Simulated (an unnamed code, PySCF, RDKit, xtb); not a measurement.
# C2H6FGa: a search for the lowest isomer, part 2 of 2

Given the formula C2H6FGa and nothing else, which arrangement of the atoms is the most stable in the gas at 400 K, and what are its properties?

xtb, the unnamed code and PySCF; isolated molecules. The steps go on from the part before.

### 11 c761 at CCSD(T)/def2-SVP

The input, input.yaml:

```yaml
basis:
  gaussian:
    orbitals: def2-SVP
crystal:
  periodic: [false, false, false]
  atoms:
    - {symbol: C, position_ang: [0.365016, 0.950648, 0.155341]}
    - {symbol: C, position_ang: [1.295424, -0.198311, -0.088472]}
    - {symbol: F, position_ang: [1.111289, -0.612817, -1.470567]}
    - {symbol: Ga, position_ang: [-0.477518, 1.070715, -1.677284]}
    - {symbol: H, position_ang: [-0.375480, 0.732497, 0.932411]}
    - {symbol: H, position_ang: [1.080651, -1.100185, 0.492158]}
    - {symbol: H, position_ang: [0.896268, 1.870573, 0.422311]}
    - {symbol: H, position_ang: [2.359873, 0.044802, -0.021654]}
    - {symbol: H, position_ang: [-1.813582, 0.297578, -1.944337]}
    - {symbol: H, position_ang: [0.145080, 2.049530, -2.730086]}
correlation:
  method: ccsd_t
  frozen_orbitals: {H: 0, F: 1, Ga: 9, C: 1}
```

On the command line:

```
$ dft run input.yaml --threads 2 --pin off --max-ram 4350MiB --events-out events.jsonl --progress --plain --runs-dir runs
```

The log of the run, cut to the lines that bear on the results:

```text
Warning: RAYON_NUM_THREADS=2 ignored (pool sized by the plan → 2); use --threads N
Functional definition: HF
  name "HF"
[...]
1056 factors; integrals over basis functions are off by at most 1.5e-3 eV
[...]
mean field -57184.89327462 eV, -2101.5060665295 hartree, gradient 1.1e-6 eV, S^2 0.000000; 0 other end points of the search recorded, 0 dependent functions left out
12 core orbitals not correlated: weight in the atoms' cores, before any rotation towards them, 1.000 or more for the frozen orbitals, at most 0.000 for the correlated occupied ones
reference -57184.89327462 eV, -2101.5060665295 hartree; 17, 17 occupied and 75, 75 virtual orbitals, 1056 factors
second order -18.71093762 eV of doubles, -0.00000000 eV of singles
cycle   1  -18.84140460 eV  change   -1.3e-1 eV  update   1.1e-1
[...]
cycle   9  -19.53255823 eV  change   -8.0e-6 eV  update   1.7e-5
perturbative correction -0.53109459 eV, -0.0195173663 hartree
Total energy: -57204.95692744 eV, -2102.2433921710 hartree
```

Wall time 14 s (2 threads of Intel Xeon at 2.50GHz (Skylake/Cascade Lake), shared host); peak memory 0.48 GiB.

### 12 The ranking

Energies in kcal/mol from c429; G adds the thermal terms to the CCSD(T)/def2-SVP + MP2/def2-TZVPP - MP2/def2-SVP energy. The columns left of the relaxed level are at the tight-binding geometries.

```tsv
label	SMILES	spin	GFN2-xTB	HF/STO-3G	r2SCAN-D4/def2-SVP	PBE0-D3(BJ)/pcseg-1	HF/def2-SVP	MP2/def2-SVP	CCSD(T)/def2-SVP + MP2/def2-TZVPP - MP2/def2-SVP	G	share at equilibrium	T1
c429	[CH3][Ga]([CH3])[F]	singlet	0.0	0.0	0.0	0.0	0.0	0.0	0.0	0.0	100.0 %	0.012
c329a	[CH3][GaH][CH2]F	singlet	55.9	26.4	55.2	51.8	52.6	57.6	54.2	54.0	< 0.1 %	0.011
c761	FC[CH2][GaH2]	singlet	45.0	10.5	47.0	49.3	48.9	53.1	52.9	54.2	< 0.1 %	0.011
```

Lowest found: c429, `[CH3][Ga]([CH3])[F]`, a singlet of point group C2. Bond lengths: C1–Ga4 1.956 Å, C2–Ga4 1.956 Å, F3–Ga4 1.799 Å, C1–H5 1.097 Å, C1–H6 1.098 Å, C2–H7 1.097 Å, C2–H8 1.098 Å, C2–H9 1.095 Å, C1–H10 1.095 Å. Some angles: C1–Ga4–C2 136.0°, C1–Ga4–F3 112.0°, C2–Ga4–F3 112.0°, Ga4–C1–H5 109.7°, Ga4–C1–H6 109.3°, Ga4–C1–H10 112.7°, Ga4–C2–H7 109.7°, Ga4–C2–H8 109.3°, Ga4–C2–H9 112.6°, H5–C1–H6 107.3°.

```xyz
10

C    -1.4734   -1.0439    1.4332
C     1.7950    0.2649    0.5572
F     1.1918   -2.6535    1.4607
Ga    0.4591   -1.0446    1.1294
H    -1.6913   -1.4596    2.4244
H    -1.9575   -1.6942    0.6934
H     2.4149   -0.1632   -0.2397
H     2.4601    0.4963    1.3992
H     1.3454    1.1980    0.2014
H    -1.9118   -0.0431    1.3594
```

### 13 Density, orbitals and dipole (PBE0/def2-TZVPD)

The input, input.yaml:

```yaml
crystal:
  periodic: [false, false, false]
  atoms:
    - symbol: C
      position_ang: [-1.473399, -1.043890, 1.433224]
    - symbol: C
      position_ang: [1.795019, 0.264854, 0.557174]
    - symbol: F
      position_ang: [1.191842, -2.653491, 1.460725]
    - symbol: Ga
      position_ang: [0.459081, -1.044559, 1.129376]
    - symbol: H
      position_ang: [-1.691267, -1.459632, 2.424364]
    - symbol: H
      position_ang: [-1.957533, -1.694197, 0.693396]
    - symbol: H
      position_ang: [2.414871, -0.163222, -0.239690]
    - symbol: H
      position_ang: [2.460069, 0.496308, 1.399201]
    - symbol: H
      position_ang: [1.345426, 1.197953, 0.201377]
    - symbol: H
      position_ang: [-1.911818, -0.043075, 1.359361]
basis:
  gaussian:
    orbitals: def2-TZVPD
hamiltonian:
  xc: {name: PBE0}
output:
  forces: true
  orbitals: {seedname: orbitals}
```

On the command line:

```
$ dft run input.yaml --threads 2 --pin off --max-ram 4350MiB --events-out events.jsonl --progress --plain --runs-dir runs
```

The log of the run, cut to the lines that bear on the results:

```text
Warning: RAYON_NUM_THREADS=2 ignored (pool sized by the plan → 2); use --threads N
Functional definition: PBE0
  name "PBE0"
[...]
1275 factors; their error is unknown
[...]
mean field -57258.31068872 eV, -2104.2041067335 hartree, gradient 4.5e-5 eV, S^2 0.000000; 0 other end points of the search recorded, 0 dependent functions left out
[...]
reference -57258.31073037 eV, -2104.2041082642 hartree; 29, 29 occupied and 193, 193 virtual orbitals, 1275 factors
Total energy: -57258.31073037 eV, -2104.2041082642 hartree
Atom 0 at    -1.473399    -1.043890     1.433224 Å, force    -0.124292    -0.019130     0.020310 eV/Å
Atom 1 at     1.795019     0.264854     0.557174 Å, force     0.100781     0.074109    -0.030994 eV/Å
Atom 2 at     1.191842    -2.653491     1.460725 Å, force    -0.194218     0.426328    -0.087541 eV/Å
Atom 3 at     0.459081    -1.044559     1.129376 Å, force     0.168686    -0.371072     0.075704 eV/Å
Atom 4 at    -1.691267    -1.459632     2.424364 Å, force     0.041015     0.060333    -0.138149 eV/Å
Atom 5 at    -1.957533    -1.694197     0.693396 Å, force     0.072548     0.090671     0.099339 eV/Å
Atom 6 at     2.414871    -0.163222    -0.239690 Å, force    -0.096033     0.052935     0.112506 eV/Å
Atom 7 at     2.460069     0.496308     1.399201 Å, force    -0.096727    -0.034625    -0.113554 eV/Å
Atom 8 at     1.345426     1.197953     0.201377 Å, force     0.055225    -0.139090     0.053877 eV/Å
Atom 9 at    -1.911818    -0.043075     1.359361 Å, force     0.073016    -0.140459     0.008502 eV/Å
Dipole moment:    -0.254597     0.559125    -0.114856 e Å
```

Run time: 13 s. Hardware: 2 threads of Intel Xeon at 2.50GHz (Skylake/Cascade Lake), shared host; peak memory 0.6 GiB.

### 14 Frequencies after a tight-binding relaxation (GFN2-xTB)

The input, start.xyz:

```xyz
10
c429
C     -1.473399    -1.043890     1.433224
C      1.795019     0.264854     0.557174
F      1.191842    -2.653491     1.460725
Ga     0.459081    -1.044559     1.129376
H     -1.691267    -1.459632     2.424364
H     -1.957533    -1.694197     0.693396
H      2.414871    -0.163222    -0.239690
H      2.460069     0.496308     1.399201
H      1.345426     1.197953     0.201377
H     -1.911818    -0.043075     1.359361
```

On the command line:

```
$ xtb start.xyz --gfn 2 --ohess tight
```

The log of the run, cut to the lines that bear on the results:

```text
* xtb version 6.7.1
[...]
          :  # basis functions                  28          :
[...]
          :  # electrons                        24          :
[...]
          :  Hamiltonian                  GFN2-xTB          :
[...]
          :  net charge                          0          :
          :  unpaired electrons                  0          :
[...]
   *** convergence criteria satisfied after 11 iterations ***
[...]
   *** GEOMETRY OPTIMIZATION CONVERGED AFTER 10 ITERATIONS ***
[...]
   *** convergence criteria satisfied after 3 iterations ***
[...]
         ::                     SUMMARY                     ::
         :::::::::::::::::::::::::::::::::::::::::::::::::::::
         :: total energy             -13.314448752332 Eh    ::
         :: gradient norm              0.000053168749 Eh/a0 ::
         :: HOMO-LUMO gap              4.229574904013 eV    ::
         ::.................................................::
         :: SCC energy               -13.426655507686 Eh    ::
         :: -> isotropic ES            0.035297710162 Eh    ::
         :: -> anisotropic ES         -0.000269900372 Eh    ::
         :: -> anisotropic XC          0.004047387132 Eh    ::
         :: -> dispersion             -0.003786784691 Eh    ::
         :: repulsion energy           0.112206755354 Eh    ::
         :: add. restraining           0.000000000000 Eh    ::
         :: total charge              -0.000000000000 e     ::
         :::::::::::::::::::::::::::::::::::::::::::::::::::::
[...]
        12        2.0000           -0.4001982             -10.8899 (HOMO)
        13                         -0.2447641              -6.6604 (LUMO)
[...]
molecular dipole:
                 x           y           z       tot (Debye)
 q only:       -0.521       1.143      -0.235
   full:       -0.609       1.336      -0.275       3.796
molecular quadrupole (traceless):
[...]
          | TOTAL ENERGY              -13.314448752346 Eh   |
          | TOTAL ENTHALPY            -13.236181179662 Eh   |
          | TOTAL FREE ENERGY         -13.278050806593 Eh   |
          | GRADIENT NORM               0.000053155620 Eh/α |
[...]
```

### 15 Electronic excitations (TD-CAM-B3LYP/def2-SVPD)

An in-house driver calls PySCF's response routines at TD-CAM-B3LYP/def2-SVPD; it has no typed input.

The log of the run:

```text
coarse grid: 37912 points
cycle   1  E = -2104.1424246224  dE = -5.173e-01  |g| = 8.004e-01  |ddm| = 3.519e+00
cycle   2  E = -2104.0321306891  dE =  1.103e-01  |g| = 1.211e+00  |ddm| = 1.537e+00
cycle   3  E = -2104.2491295339  dE = -2.170e-01  |g| = 1.145e-01  |ddm| = 8.874e-01
cycle   4  E = -2104.2514546340  dE = -2.325e-03  |g| = 3.619e-02  |ddm| = 1.356e-01
cycle   5  E = -2104.2516606248  dE = -2.060e-04  |g| = 7.208e-03  |ddm| = 3.216e-02
cycle   6  E = -2104.2516713326  dE = -1.071e-05  |g| = 1.672e-03  |ddm| = 9.349e-03
cycle   7  E = -2104.2516720718  dE = -7.392e-07  |g| = 2.836e-04  |ddm| = 3.076e-03
final grid: 79544 points
cycle   8  E = -2104.2516371301  dE = -6.056e-08  |g| = 2.413e-04  |ddm| = 1.578e-03
cycle   9  E = -2104.2516371265  dE =  3.601e-09  |g| = 3.044e-04  |ddm| = 3.766e-04
cycle  10  E = -2104.2516371409  dE = -1.440e-08  |g| = 3.027e-05  |ddm| = 1.836e-04
cycle  11  E = -2104.2516371411  dE = -2.133e-10  |g| = 1.208e-05  |ddm| = 3.951e-05
converged SCF energy = -2104.2516371411

Static polarisability (au): isotropic 52.315, principal 42.484 49.467 64.993

Singlet excitations
state   eV       nm        f      main configurations
  1   5.8687    211.3   0.00000   H->L 0.99
  2   6.9755    177.7   0.23988   H->L+1 0.96
  3   7.7841    159.3   0.02639   H-1->L 0.97
  4   8.1501    152.1   0.00002   H->L+3 0.86
  5   8.2444    150.4   0.00012   H-3->L 0.94
  6   8.2840    149.7   0.03186   H-1->L+1 0.43, H->L+2 0.36, H-2->L 0.16
  7   8.5715    144.6   0.02563   H-2->L 0.68, H->L+2 0.24
  8   8.8978    139.3   0.05752   H-1->L+1 0.50, H->L+2 0.36, H-2->L 0.08

Triplet excitations (Tamm-Dancoff, eV): 5.5576 6.2341 7.2235
```

The roots found:

```tsv
excited state	energy (eV)	strength
1	5.869	0.0000
2	6.976	0.2399
3	7.784	0.0264
4	8.150	0.0000
5	8.244	0.0001
6	8.284	0.0319
7	8.572	0.0256
8	8.898	0.0575
```

### 16 NMR shieldings (GIAO PBE0/pcSseg-1)

An in-house driver calls PySCF's response routines at GIAO PBE0/pcSseg-1; it has no typed input.

The log of the run:

```text
coarse grid: 37912 points
cycle   1  E = -2103.7418684600  dE = -5.423e-01  |g| = 1.198e+00  |ddm| = 2.805e+00
cycle   2  E = -2103.4475810645  dE =  2.943e-01  |g| = 1.839e+00  |ddm| = 1.646e+00
cycle   3  E = -2103.8941497297  dE = -4.466e-01  |g| = 2.989e-01  |ddm| = 1.178e+00
cycle   4  E = -2103.9080974008  dE = -1.395e-02  |g| = 7.053e-02  |ddm| = 2.043e-01
cycle   5  E = -2103.9087580184  dE = -6.606e-04  |g| = 7.670e-03  |ddm| = 4.146e-02
cycle   6  E = -2103.9087650725  dE = -7.054e-06  |g| = 3.609e-03  |ddm| = 7.829e-03
cycle   7  E = -2103.9087676530  dE = -2.580e-06  |g| = 5.209e-04  |ddm| = 2.494e-03
final grid: 79544 points
cycle   8  E = -2103.9087248041  dE = -1.893e-08  |g| = 7.549e-04  |ddm| = 1.133e-03
cycle   9  E = -2103.9087246996  dE =  1.044e-07  |g| = 1.130e-03  |ddm| = 1.288e-03
cycle  10  E = -2103.9087249080  dE = -2.084e-07  |g| = 9.518e-05  |ddm| = 6.977e-04
cycle  11  E = -2103.9087249097  dE = -1.676e-09  |g| = 2.461e-05  |ddm| = 7.576e-05
cycle  12  E = -2103.9087249098  dE = -7.367e-11  |g| = 2.903e-06  |ddm| = 1.330e-05
converged SCF energy = -2103.9087249098

GIAO shielding tensors (ppm)
atom      isotropic    diamagn.    paramagn.     s11        s22        s33       span
  0 C      188.748     254.813     -66.065    180.118    187.065    199.062     18.944
  1 C      188.726     255.074     -66.348    180.063    186.966    199.149     19.086
  2 F      276.579     475.795    -199.216     98.744    313.271    417.723    318.978
  3 Ga    1233.585    2638.971   -1405.386    879.067   1100.622   1721.066    841.999
  4 H       31.109      27.681       3.428     26.135     28.168     39.023     12.888
  5 H       31.165      30.235       0.930     26.399     28.096     39.000     12.600
  6 H       31.101      30.130       0.971     26.107     28.177     39.019     12.912
  7 H       31.171      28.333       2.838     26.427     28.088     38.998     12.571
  8 H       31.271      32.297      -1.026     26.261     28.693     38.860     12.600
  9 H       31.274      31.801      -0.527     26.258     28.699     38.864     12.606
```

Isotropic shieldings, averaged over atoms that the bond graph makes equivalent (absolute, not shifts):

```tsv
atoms	shielding (ppm)
C1, C2	188.7
F3	276.6
Ga4	1233.6
H5, H6, H7, H8, H9, H10	31.18
```

### 17 The cation at the same geometry (PBE0/def2-TZVPD)

The input, input.yaml:

```yaml
crystal:
  periodic: [false, false, false]
  atoms:
    - {symbol: C, position_ang: [-1.473399, -1.043890, 1.433224]}
    - {symbol: C, position_ang: [1.795019, 0.264854, 0.557174]}
    - {symbol: F, position_ang: [1.191842, -2.653491, 1.460725]}
    - {symbol: Ga, position_ang: [0.459081, -1.044559, 1.129376]}
    - {symbol: H, position_ang: [-1.691267, -1.459632, 2.424364]}
    - {symbol: H, position_ang: [-1.957533, -1.694197, 0.693396]}
    - {symbol: H, position_ang: [2.414871, -0.163222, -0.239690]}
    - {symbol: H, position_ang: [2.460069, 0.496308, 1.399201]}
    - {symbol: H, position_ang: [1.345426, 1.197953, 0.201377]}
    - {symbol: H, position_ang: [-1.911818, -0.043075, 1.359361]}
basis:
  gaussian:
    orbitals: def2-TZVPD
total_charge: 1
magnetization:
  spin_polarized: true
  initial_magnetization: 1
hamiltonian:
  xc: pbe0
```

On the command line:

```
$ dft run input.yaml --threads 2 --pin off --max-ram 4350MiB --events-out events.jsonl --progress --plain --runs-dir runs
```

The log of the run:

```text
Warning: RAYON_NUM_THREADS=2 ignored (pool sized by the plan → 2); use --threads N
Functional definition: PBE0
  name "PBE0"
  parameter a = 0.25
  parameter kappa = 0.804
  parameter beta = 0.06672455060314922
  exchange = (1 - a)*pbe_x(kappa = kappa, mu = beta*pi^2/3) + a*exact_x
  correlation = pbe_c(beta = beta)
1275 factors; their error is unknown
mean field evaluation 1: about -57231.7838 eV, gradient 6.8e1 eV
mean field evaluation 2: about -57160.6698 eV, gradient 1.5e2 eV
mean field evaluation 4: about -57247.8590 eV, gradient 7.4e0 eV
mean field evaluation 8: about -57248.0135 eV, gradient 1.3e-1 eV
mean field evaluation 16: about -57248.1714 eV, gradient 8.6e-4 eV
mean field -57248.17139191 eV, -2103.8314944484 hartree, gradient 3.3e-5 eV, S^2 0.763397; 0 other end points of the search recorded, 0 dependent functions left out
reference -57248.17142815 eV, -2103.8314957801 hartree; 29, 28 occupied and 193, 194 virtual orbitals, 1275 factors
Total energy: -57248.17142815 eV, -2103.8314957801 hartree
```

It took 33 s on 2 threads of Intel Xeon at 2.50GHz (Skylake/Cascade Lake), shared host; peak memory 0.74 GiB.

Difference from the parent: 10.14 eV.

### 18 The anion at the same geometry (PBE0/def2-TZVPD)

input.yaml: that of step 17 with these lines changed.

```diff
@@ -16,3 +16,3 @@
     orbitals: def2-TZVPD
-total_charge: 1
+total_charge: -1
 magnetization:
@@ -21,2 +21,4 @@
 hamiltonian:
-  xc: pbe0
+  xc: {name: PBE0}
+scf:
+  lower_state_search: off
```

On the command line:

```
$ dft run input.yaml --threads 2 --pin off --max-ram 4350MiB --events-out events.jsonl --progress --plain --runs-dir runs
```

The log of the run, cut to the lines that bear on the results:

```text
Warning: RAYON_NUM_THREADS=2 ignored (pool sized by the plan → 2); use --threads N
Functional definition: PBE0
  name "PBE0"
[...]
1275 factors; their error is unknown
[...]
mean field -57257.69658045 eV, -2104.1815386710 hartree, gradient 7.1e-6 eV, S^2 0.750374; 0 other end points of the search recorded, 0 dependent functions left out
reference -57257.69662360 eV, -2104.1815402565 hartree; 30, 29 occupied and 192, 193 virtual orbitals, 1275 factors
Total energy: -57257.69662360 eV, -2104.1815402565 hartree
Checks for a lower state left out: stability, starts, cluster_reference, orbital_swaps, neighbouring_geometries, increment
```

It took 28 s on 2 threads of Intel Xeon at 2.50GHz (Skylake/Cascade Lake), shared host; peak memory 0.68 GiB.

Parent less the species with the added electron: -0.61 eV. The extra electron isn't bound at this geometry, so the number measures the basis, not the molecule.

### 19 The triplet at the same geometry (PBE0/def2-TZVPD)

input.yaml: that of step 18 with these lines changed.

```diff
@@ -16,9 +16,6 @@
     orbitals: def2-TZVPD
-total_charge: -1
 magnetization:
   spin_polarized: true
-  initial_magnetization: 1
+  initial_magnetization: 2
 hamiltonian:
-  xc: {name: PBE0}
-scf:
-  lower_state_search: off
+  xc: pbe0
```

On the command line:

```
$ dft run input.yaml --threads 2 --pin off --max-ram 4350MiB --events-out events.jsonl --progress --plain --runs-dir runs
```

The log of the run:

```text
Warning: RAYON_NUM_THREADS=2 ignored (pool sized by the plan → 2); use --threads N
Functional definition: PBE0
  name "PBE0"
  parameter a = 0.25
  parameter kappa = 0.804
  parameter beta = 0.06672455060314922
  exchange = (1 - a)*pbe_x(kappa = kappa, mu = beta*pi^2/3) + a*exact_x
  correlation = pbe_c(beta = beta)
1275 factors; their error is unknown
mean field evaluation 1: about -57242.4324 eV, gradient 4.9e1 eV
mean field evaluation 2: about -57237.1127 eV, gradient 6.5e1 eV
mean field evaluation 4: about -57252.5334 eV, gradient 5.4e0 eV
mean field evaluation 8: about -57252.6602 eV, gradient 2.3e-1 eV
mean field evaluation 16: about -57252.8219 eV, gradient 6.1e-3 eV
mean field evaluation 32: about -57252.7974 eV, gradient 1.7e0 eV
mean field -57252.82190766 eV, -2104.0023977501 hartree, gradient 2.0e-5 eV, S^2 2.006494; 2 other end points of the search recorded, 0 dependent functions left out
reference -57252.82195257 eV, -2104.0023994003 hartree; 30, 28 occupied and 192, 194 virtual orbitals, 1275 factors
Total energy: -57252.82195257 eV, -2104.0023994003 hartree
```

It took 55 s on 2 threads of Intel Xeon at 2.50GHz (Skylake/Cascade Lake), shared host; peak memory 0.75 GiB.

It lies 5.49 eV above the singlet.

### 20 Summary of results

This closing draws on all 2 parts.

| quantity | value |
| --- | --- |
| lowest structure found | [CH3][Ga]([CH3])[F], singlet, C2 |
| next finalist | [CH3][GaH][CH2]F, singlet, 54.0 kcal/mol higher in G |
| share at equilibrium, among the finalists | 100.0 % |
| funnel | 16 starts, 11 minima at GFN2-xTB, 8 screening runs, 3 relaxed, 3 ranked |
| harmonic wavenumbers, lowest and highest (PBE0-D3(BJ)/pcseg-1) | 26 and 3186 cm⁻¹ |
| rotational constants, same geometry | 0.2014, 0.1515, 0.08935 cm⁻¹ |
| dipole moment (PBE0/def2-TZVPD) | 3.00 D |
| HOMO energy (PBE0/def2-TZVPD) | -8.08 eV |
| LUMO energy (PBE0/def2-TZVPD) | -0.69 eV |
| HOMO–LUMO gap (PBE0/def2-TZVPD) | 7.39 eV |
| lowest excitation (TD-CAM-B3LYP/def2-SVPD) | 5.87 eV (f = 0.000) |
| strongest of the states computed, same level | 6.98 eV (f = 0.240) |
| lowest triplet excitation, same level, Tamm-Dancoff | 5.56 eV |
| vertical ionisation energy | 10.14 eV |
| vertical electron affinity | -0.61 eV (unbound: the value depends on the basis) |
| vertical triplet less singlet | +5.49 eV |

**Reading.** The search ends on `[CH3][Ga]([CH3])[F]`. The margin of 54.0 kcal/mol over the next finalist is beyond the usual error of the last level; it says nothing of structures that weren't ranked. GFN2-xTB, HF/STO-3G, r2SCAN-D4/def2-SVP, PBE0-D3(BJ)/pcseg-1, HF/def2-SVP and MP2/def2-SVP already put its bonding pattern lowest among the structures in one piece. The search is not exhaustive (a finite list of starts, one conformer a finalist), so a lower isomer can't be ruled out. Patterns outside the rules of the enumeration were met only by chance.
